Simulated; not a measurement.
Working through a single point from an input written key by key of AlGeH4NO, SMILES [NH2][GeH]1[O][AlH]1

Computed with the program's Python interface.

Run as a notebook:

**Cell 1**
```python
import dft as az
import numpy as np
```

**Cell 2**
```python
DECK = """
crystal:
  periodic: [false, false, false]
  atoms:
    - { symbol: "N", position_ang: [-1.0129, 1.1571, 0.493] }
    - { symbol: Ge, position_ang: [0.3787, 0.0557, 0.7714] }
    - { symbol: O, position_ang: [1.3341, -0.0469, -0.7515] }
    - { symbol: Al, position_ang: [0.6969, -1.7004, -0.8565] }
    - { symbol: H, position_ang: [-0.6711, 2.0659, 0.0379] }
    - { symbol: H, position_ang: [-1.661, 0.7689, -0.2481] }
    - { symbol: H, position_ang: [1.3429, 0.4526, 1.9496] }
    - { symbol: H, position_ang: [-0.3154, -2.8101, -1.4516] }
basis:
  gaussian: { orbitals: def2-SVP }
hamiltonian:
  xc: hf
output:
  forces: true
"""
```

**Cell 3**
```python
session = az.Session.from_yaml(DECK)
report = session.plan(threads=1).execute().report
```

**Cell 4**
```python
print("reference energy %16.6f eV" % report["reference_energy_ev"])
print("total energy     %16.6f eV" % report["free_energy_ev"])
print("occupied orbitals outside the frozen core (up, down):", report["n_occupied"], " frozen:", report["n_frozen"], " virtual:", report["n_virtual"])
symbols = ["N", "Ge", "O", "Al", "H", "H", "H", "H"]
```
Output:
```text
reference energy    -66625.876516 eV
total energy        -66625.876516 eV
occupied orbitals outside the frozen core (up, down): [32, 32]  frozen: 0  virtual: [66, 66]
```

**Cell 5**
```python
forces = np.array(report["forces_ev_ang"])
print("largest force", round(float(np.linalg.norm(forces, axis=1).max()), 4), "eV/A, rms", round(float(np.sqrt((forces ** 2).mean())), 4))
charges = report["charge_distribution"]
print("dipole moment", round(4.803205 * float(np.linalg.norm(charges["dipole_moment_e_ang"])), 3), "D")
print("Mulliken:", [(s, round(q, 3)) for s, q in zip(symbols, charges["mulliken_charges_e"])])
```
Output:
```text
largest force 3.9528 eV/A, rms 1.4425
dipole moment 3.601 D
Mulliken: [('N', -0.544), ('Ge', 0.625), ('O', -0.841), ('Al', 0.775), ('H', 0.144), ('H', 0.15), ('H', -0.139), ('H', -0.169)]
```

Total energies depend on the basis set; only differences at equal settings carry meaning. The geometry is a force-field or estimated start, not a minimum of this method, and the basis set is short of its limit. Wall time of the script: 2.1 s on 1 thread of AMD EPYC 7B13 (Zen 3), with other jobs on the host, peak memory 0.24 GiB.
